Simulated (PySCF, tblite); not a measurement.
# C₅H₈GeOS: geometry, infrared bands and NMR shifts

What infrared bands and NMR shifts should C₅H₈GeOS (`O=C1C=[C]([GeH2][SH])CC1`) show?

Computed with tblite 0.8.0 and PySCF 2.14.0, with density-fitted response routines of our own, on a single molecule in the gas phase. Atoms are numbered from 0 throughout.

## Step 1: The molecule as given

16 atoms, charge 0, multiplicity 1; geometry from: force field or distance geometry start.

Bonds of the start (Å): O0–C1 1.24, C1–C2 1.46, C2–C3 1.30, C3–Ge4 1.92, Ge4–S5 2.21, C3–C6 1.50, C6–C7 1.53, C7–C1 1.49, C2–H8 1.08, Ge4–H9 1.55, Ge4–H10 1.55, S5–H11 1.40, C6–H12 1.12, C6–H13 1.11, C7–H14 1.12, C7–H15 1.11.

## Step 2: Geometry optimisation with GFN2-xTB

Job settings and geometry (Å):

```
{"job": {"kind": "relax", "xc": "GFN2-xTB", "basis": "xTB"}, "charge": 0, "multiplicity": 1}
O     -2.155300     1.983400    -1.268600
C     -1.517100     1.044100    -0.763900
C     -0.063100     0.954700    -0.734500
C      0.277900    -0.147900    -0.133400
Ge     2.101700    -0.690500     0.146100
S      3.143700     0.844200     1.354400
C     -0.895400    -0.954700     0.341200
C     -2.116400    -0.132900    -0.082500
H      0.616500     1.682600    -1.154700
H      2.798700    -0.825700    -1.232900
H      2.135700    -2.051900     0.877100
H      2.903200     1.842300     0.399300
H     -0.867800    -1.069500     1.459900
H     -0.890400    -1.957400    -0.144500
H     -2.724000     0.192300     0.794900
H     -2.755600    -0.704200    -0.792200
```

The run is started by

```
$ OMP_NUM_THREADS=1 python probes_run.py task.json out
```

One launch serves the whole session: the jobs run in the order shown.

Log:

```text
step      E/eV     max force
  0    -653.27133    3.731
  1    -653.36564    4.338
  2    -653.49905    0.772
  3    -653.52019    0.619
  4    -653.53212    0.291
  5    -653.53933    0.250
  6    -653.54459    0.206
  7    -653.54728    0.157
  8    -653.55124    0.168
  9    -653.55450    0.147
 10    -653.55718    0.114
 11    -653.55880    0.097
 12    -653.56010    0.093
 13    -653.56135    0.088
 14    -653.56249    0.080
 15    -653.56332    0.055
 16    -653.56386    0.055
 17    -653.56421    0.052
 18    -653.56450    0.038
 19    -653.56479    0.043
 20    -653.56514    0.049
 21    -653.56553    0.052
 22    -653.56592    0.057
 23    -653.56628    0.055
 24    -653.56668    0.053
 25    -653.56719    0.069
 26    -653.56778    0.061
 27    -653.56831    0.051
 28    -653.56861    0.038
 29    -653.56875    0.031
 30    -653.56887    0.028
 31    -653.56898    0.026
 32    -653.56908    0.027
 33    -653.56919    0.026
 34    -653.56931    0.027
 35    -653.56945    0.038
 36    -653.56958    0.037
 37    -653.56968    0.025
 38    -653.56978    0.022
 39    -653.56987    0.030
 40    -653.56996    0.029
 41    -653.57001    0.017
 42    -653.57004    0.013
 43    -653.57006    0.017
 44    -653.57010    0.029
 45    -653.57016    0.036
 46    -653.57023    0.031
 47    -653.57029    0.021
 48    -653.57034    0.019
 49    -653.57039    0.020
 50    -653.57045    0.026
 51    -653.57051    0.019
 52    -653.57056    0.016
 53    -653.57060    0.016
 54    -653.57064    0.022
 55    -653.57072    0.029
 56    -653.57083    0.026
 57    -653.57095    0.028
 58    -653.57105    0.023
 59    -653.57114    0.027
 60    -653.57124    0.031
 61    -653.57139    0.037
 62    -653.57166    0.050
 63    -653.57209    0.054
 64    -653.57269    0.053
 65    -653.57340    0.065
 66    -653.57418    0.079
 67    -653.57513    0.088
 68    -653.57653    0.107
 69    -653.57113    0.395
 70    -653.57921    0.100
 71    -653.58080    0.090
 72    -653.58045    0.227
 73    -653.58453    0.059
 74    -653.58541    0.055
 75    -653.58601    0.118
 76    -653.58711    0.063
 77    -653.58789    0.047
 78    -653.59071    0.103
 79    -653.59163    0.107
 80    -653.59292    0.096
 81    -653.59424    0.081
 82    -653.59427    0.117
 83    -653.59528    0.053
 84    -653.59546    0.039
 85    -653.59589    0.037
 86    -653.59607    0.039
 87    -653.59637    0.040
 88    -653.59662    0.038
 89    -653.59684    0.030
 90    -653.59701    0.033
 91    -653.59720    0.032
 92    -653.59739    0.037
 93    -653.59757    0.031
 94    -653.59775    0.036
 95    -653.59793    0.036
 96    -653.59816    0.046
 97    -653.59845    0.046
 98    -653.59877    0.047
 99    -653.59908    0.053
100    -653.59934    0.049
101    -653.59960    0.064
102    -653.59982    0.047
103    -653.60005    0.042
104    -653.60027    0.049
105    -653.60057    0.055
106    -653.60092    0.040
107    -653.60119    0.040
108    -653.60140    0.038
109    -653.60155    0.026
110    -653.60167    0.045
111    -653.60177    0.026
112    -653.60185    0.016
113    -653.60189    0.015
114    -653.60194    0.014
115    -653.60197    0.016
116    -653.60200    0.011
117    -653.60203    0.013
118    -653.60206    0.014
119    -653.60211    0.013
120    -653.60215    0.011
121    -653.60217    0.010
122    -653.60219    0.012
123    -653.60221    0.012
124    -653.60224    0.013
125    -653.60227    0.013
126    -653.60229    0.013
127    -653.60231    0.013
128    -653.60233    0.014
129    -653.60235    0.013
130    -653.60238    0.013
131    -653.60241    0.012
132    -653.60245    0.013
133    -653.60249    0.015
134    -653.60254    0.013
135    -653.60258    0.011
136    -653.60261    0.008
```

The steps of the relaxation: (not every step is listed)

| step | energy from step 0 (eV) | largest force (eV/Å) |
| --- | --- | --- |
| 0 | 0.0000 | 3.7310 |
| 1 | -0.0943 | 4.3383 |
| 2 | -0.2277 | 0.7718 |
| 3 | -0.2489 | 0.6192 |
| 4 | -0.2608 | 0.2909 |
| 5 | -0.2680 | 0.2497 |
| 6 | -0.2733 | 0.2056 |
| 7 | -0.2759 | 0.1568 |
| 8 | -0.2799 | 0.1684 |
| 20 | -0.2938 | 0.0493 |
| 32 | -0.2977 | 0.0275 |
| 44 | -0.2988 | 0.0294 |
| 56 | -0.2995 | 0.0265 |
| 68 | -0.3052 | 0.1065 |
| 80 | -0.3216 | 0.0957 |
| 92 | -0.3261 | 0.0368 |
| 104 | -0.3289 | 0.0491 |
| 116 | -0.3307 | 0.0114 |
| 128 | -0.3310 | 0.0136 |
| 131 | -0.3311 | 0.0121 |
| 132 | -0.3311 | 0.0132 |
| 133 | -0.3312 | 0.0152 |
| 134 | -0.3312 | 0.0134 |
| 135 | -0.3312 | 0.0112 |
| 136 | -0.3313 | 0.0075 |

Close pairs (by a distance rule), those that changed most:

| bond | before (Å) | after (Å) | change (Å) |
| --- | --- | --- | --- |
| S5–H11 | 1.402 | 1.327 | -0.075 |
| Ge4–H9 | 1.551 | 1.509 | -0.042 |
| Ge4–H10 | 1.546 | 1.504 | -0.042 |
| C3–Ge4 | 1.923 | 1.960 | +0.037 |
| O0–C1 | 1.243 | 1.206 | -0.037 |
| C1–C7 | 1.486 | 1.521 | +0.035 |
| C2–C3 | 1.301 | 1.336 | +0.035 |
| C6–H12 | 1.125 | 1.093 | -0.032 |

The end geometry stands in the next job.

## Step 3: Infrared spectrum with GFN2-xTB

Job settings and geometry (Å):

```
{"job": {"kind": "ir", "xc": "GFN2-xTB", "basis": "xTB"}, "charge": 0, "multiplicity": 1}
O     -2.377208     1.639146    -1.677583
C     -1.646316     0.920466    -1.041850
C     -0.192143     0.772840    -1.192556
C      0.297762    -0.117676    -0.325487
Ge     2.178985    -0.627899    -0.118329
S      2.929008     0.061841     1.839282
C     -0.774273    -0.693240     0.548379
C     -2.062532    -0.014587     0.083322
H      0.368922     1.325483    -1.927023
H      3.000879    -0.043686    -1.240377
H      2.329674    -2.124199    -0.101369
H      2.643564     1.337229     1.606607
H     -0.553760    -0.490859     1.599846
H     -0.808508    -1.779418     0.432448
H     -2.540248     0.566189     0.872581
H     -2.801406    -0.722684    -0.292158
```

Log:

```text
mode    cm-1     km/mol
  1      25.9      4.81
  2      59.7      2.01
  3      92.5      2.91
  4     130.0     14.33
  5     147.6     12.20
  6     180.1     21.73
  7     283.7     10.21
  8     364.6     13.65
  9     395.0     37.46
 10     412.4     54.82
 11     480.2     24.62
 12     527.4      0.31
 13     585.4     12.81
 14     614.8      4.11
 15     646.2    287.56
 16     740.1    103.24
 17     793.5     88.22
 18     806.9     32.27
 19     813.1    110.14
 20     824.1     14.45
 21     883.3     16.24
 22     963.8     14.05
 23    1019.7     20.02
 24    1066.3     17.67
 25    1095.0      0.77
 26    1132.6    116.77
 27    1158.8      1.87
 28    1203.5     30.13
 29    1239.1      8.32
 30    1283.7      0.53
 31    1424.6      6.55
 32    1450.4     25.52
 33    1615.0     62.16
 34    1766.8    527.23
 35    1913.6    244.38
 36    1995.1    390.46
 37    2419.2    111.76
 38    2941.6     13.24
 39    2965.9     20.01
 40    2992.4      9.97
 41    3007.2      7.40
 42    3111.1     13.06
```

Which atoms move in the most intense modes:

| cm⁻¹ | km/mol | atoms |
| --- | --- | --- |
| 646 | 287.6 | H9 76 %, H10 12 % |
| 740 | 103.2 | H11 61 %, H10 27 % |
| 813 | 110.1 | H10 14 %, H9 13 % |
| 1133 | 116.8 | C1 46 %, H8 31 % |
| 1767 | 527.2 | C1 62 %, O0 36 % |
| 1914 | 244.4 | H9 76 %, H10 23 % |
| 1995 | 390.5 | H10 76 %, H9 23 % |
| 2419 | 111.8 | H11 97 % |

## Step 4: Nuclear shieldings: PBE0/pcSseg-1

Same as in step 3 but for these lines:

```diff
@@ -1,2 +1,2 @@
-{"job": {"kind": "ir", "xc": "GFN2-xTB", "basis": "xTB"}, "charge": 0, "multiplicity": 1}
+{"job": {"kind": "nmr", "xc": "PBE0", "basis": "pcSseg-1"}, "charge": 0, "multiplicity": 1}
 O     -2.377208     1.639146    -1.677583
```

Method: GIAO PBE0/pcSseg-1 NMR shielding, non-relativistic, gas phase.

Log:

```text
coarse grid: 64592 points
cycle   1  E = -2744.6137022483  dE =  5.631e-01  |g| = 1.167e+00  |ddm| = 3.944e+00
cycle   2  E = -2744.1663546409  dE =  4.473e-01  |g| = 1.866e+00  |ddm| = 3.173e+00
cycle   3  E = -2744.7538265988  dE = -5.875e-01  |g| = 4.485e-01  |ddm| = 2.695e+00
cycle   4  E = -2744.7917500400  dE = -3.792e-02  |g| = 9.444e-02  |ddm| = 4.575e-01
cycle   5  E = -2744.7930619233  dE = -1.312e-03  |g| = 2.470e-02  |ddm| = 9.010e-02
cycle   6  E = -2744.7931748395  dE = -1.129e-04  |g| = 1.269e-02  |ddm| = 2.891e-02
cycle   7  E = -2744.7932140480  dE = -3.921e-05  |g| = 2.736e-03  |ddm| = 1.396e-02
cycle   8  E = -2744.7932158902  dE = -1.842e-06  |g| = 7.061e-04  |ddm| = 3.613e-03
final grid: 135008 points
cycle   9  E = -2744.7932545192  dE =  2.532e-07  |g| = 1.367e-03  |ddm| = 3.152e-03
cycle  10  E = -2744.7932531270  dE =  1.392e-06  |g| = 2.933e-03  |ddm| = 4.198e-03
cycle  11  E = -2744.7932549218  dE = -1.795e-06  |g| = 1.361e-04  |ddm| = 2.885e-03
cycle  12  E = -2744.7932549258  dE = -3.991e-09  |g| = 2.124e-05  |ddm| = 1.278e-04
cycle  13  E = -2744.7932549259  dE = -7.140e-11  |g| = 8.480e-06  |ddm| = 2.373e-05
converged SCF energy = -2744.7932549259

GIAO shielding tensors (ppm)
atom      isotropic    diamagn.    paramagn.     s11        s22        s33       span
  0 O     -298.225     395.507    -693.732   -891.270   -362.731    359.325   1250.595
  1 C      -23.472     250.323    -273.795   -101.059    -26.472     57.115    158.174
  2 C       36.965     253.222    -216.257    -69.706     49.994    130.608    200.315
  3 C       -1.818     265.357    -267.175   -117.900    -38.174    150.619    268.520
  4 Ge    1438.472    2754.802   -1316.330   1325.103   1473.893   1516.419    191.315
  5 S      766.833    1056.350    -289.517    667.098    718.843    914.557    247.460
  6 C      151.586     248.072     -96.486    138.689    146.857    169.213     30.524
  7 C      149.443     252.777    -103.334    139.712    139.861    168.758     29.046
  8 H       25.147      33.323      -8.176     21.642     23.953     29.844      8.202
  9 H       26.403      28.492      -2.089     19.227     21.598     38.385     19.158
 10 H       26.886      28.254      -1.368     20.767     21.643     38.249     17.483
 11 H       31.795      30.139       1.656     23.236     28.536     43.614     20.378
 12 H       28.533      30.911      -2.378     22.697     30.066     32.835     10.138
 13 H       28.984      30.621      -1.637     23.463     29.395     34.094     10.632
 14 H       29.390      29.506      -0.117     24.969     28.217     34.983     10.014
 15 H       29.368      29.029       0.339     24.883     28.031     35.191     10.308
```

It took 67 s on 1 thread of Arm Neoverse N1, shared host; peak memory 1 GiB.

The references, computed at this level on geometries of the same kind, shield at (ppm): ¹H TMS 31.72, ¹³C TMS 186.9, ¹⁷O H2O 336.1, ³³S CS2 504, ⁷³Ge GeMe4 1331. Their shielding less the atom's gives the shift. The references are single molecules in the gas phase, so shifts against H2O, NH3, PH3, H3PO4 or CFCl3 are not on the usual liquid scales and can be off by tens of ppm. Atoms listed in one row are averaged.

| atoms | environment | σ (ppm) | δ (ppm) |
| --- | --- | --- | --- |
| C1 | ketone carbonyl carbon | -23.5 | 210.4 |
| C3 | β carbon of a C=C–C=O unit | -1.8 | 188.7 |
| C2 | α carbon of a C=C–C=O unit | 37.0 | 150.0 |
| C7 | sp3 CH2 α to a carbonyl | 149.4 | 37.5 |
| C6 | allylic sp3 CH2 | 151.6 | 35.3 |
| H8 | hydrogen on an α carbon of a C=C–C=O unit | 25.15 | 6.57 |
| H9, H10 | hydrogen on a germanium bonded to C, S | 26.64 | 5.07 |
| H12, H13 | hydrogen on an allylic sp3 CH2 | 28.76 | 2.96 |
| H14, H15 | hydrogen on an sp3 CH2 α to a carbonyl | 29.38 | 2.34 |
| H11 | hydrogen on a sulfur bonded to Ge | 31.80 | -0.08 |
| O0 | ketone oxygen | -298.2 | 634.3 |
| Ge4 | germanium bonded to C, S, 2 H | 1438 | -108 |
| S5 | sulfur bonded to Ge, H | 767 | -263 |

Charges from the same density, by scheme (e):

| atoms | Mulliken | IAO | Hirshfeld | ESP fit |
| --- | --- | --- | --- | --- |
| O0 | -0.36 | -0.42 | -0.25 | -0.53 |
| C1 | 0.23 | 0.37 | 0.15 | 0.69 |
| C2 | -0.05 | -0.21 | -0.07 | -0.38 |
| C3 | -0.55 | -0.19 | -0.06 | -0.04 |
| Ge4 | 0.46 | 0.58 | 0.33 | 0.18 |
| S5 | -0.28 | -0.30 | -0.14 | -0.33 |
| C6 | -0.12 | -0.27 | -0.07 | 0.17 |
| C7 | -0.22 | -0.33 | -0.08 | -0.46 |

Mayer bond orders: O0–C1 1.98, C1–C2 1.03, C2–C3 1.72, C3–Ge4 0.80, Ge4–S5 1.08, C3–C6 1.03, C6–C7 1.02, C7–C1 1.01.

Ring of atoms C1, C2, C3, C6, C7: NICS(0) 2.0, NICS(1) -3.3, NICS(1)zz -4.4 ppm (means of both faces).

## Step 5: Outcome

| quantity | value |
| --- | --- |
| strongest single infrared mode (GFN2-xTB) | 1767 cm⁻¹, 527 km/mol |
| zero-point energy (GFN2-xTB) | 68.0 kcal/mol |
| ¹³C shifts against TMS (PBE0/pcSseg-1) | 210.4, 188.7, 150.0, 37.5, 35.3 ppm |
| ¹H shifts against TMS (PBE0/pcSseg-1, means over atoms taken as alike) | 6.57, 5.07, 2.96, 2.34, -0.08 ppm |
| ¹⁷O shifts against H2O (PBE0/pcSseg-1) | 634.3 ppm |
| ⁷³Ge shifts against GeMe4 (PBE0/pcSseg-1) | -108 ppm |
| ³³S shifts against CS2 (PBE0/pcSseg-1) | -263 ppm |

What this shows: The optimisation took 136 steps and gained 0.331 eV; among the close pairs (by a distance rule), S5–H11 changed most, from 1.402 to 1.327 Å. No mode is imaginary among the 42: a minimum at this level. The strongest single mode, at 1767 cm⁻¹, moves mainly C1 and O0. Unscaled tight-binding wavenumbers are off by several per cent, some by more. Its intensities can rank the bands wrongly. The most deshielded carbon is C1 (ketone carbonyl carbon), at 210.4 ppm: low-lying n→π* states of the double bond to the heteroatom give a large paramagnetic term (-274 ppm). The most deshielded hydrogen is H8 (hydrogen on an α carbon of a C=C–C=O unit), at 6.57 ppm: olefinic region. At PBE0/pcSseg-1: The largest span, 1251 ppm, is at O0, where the paramagnetic term is -694 ppm. Spin-orbit coupling is left out, which matters for shieldings and couplings at and beside the heavy atoms.
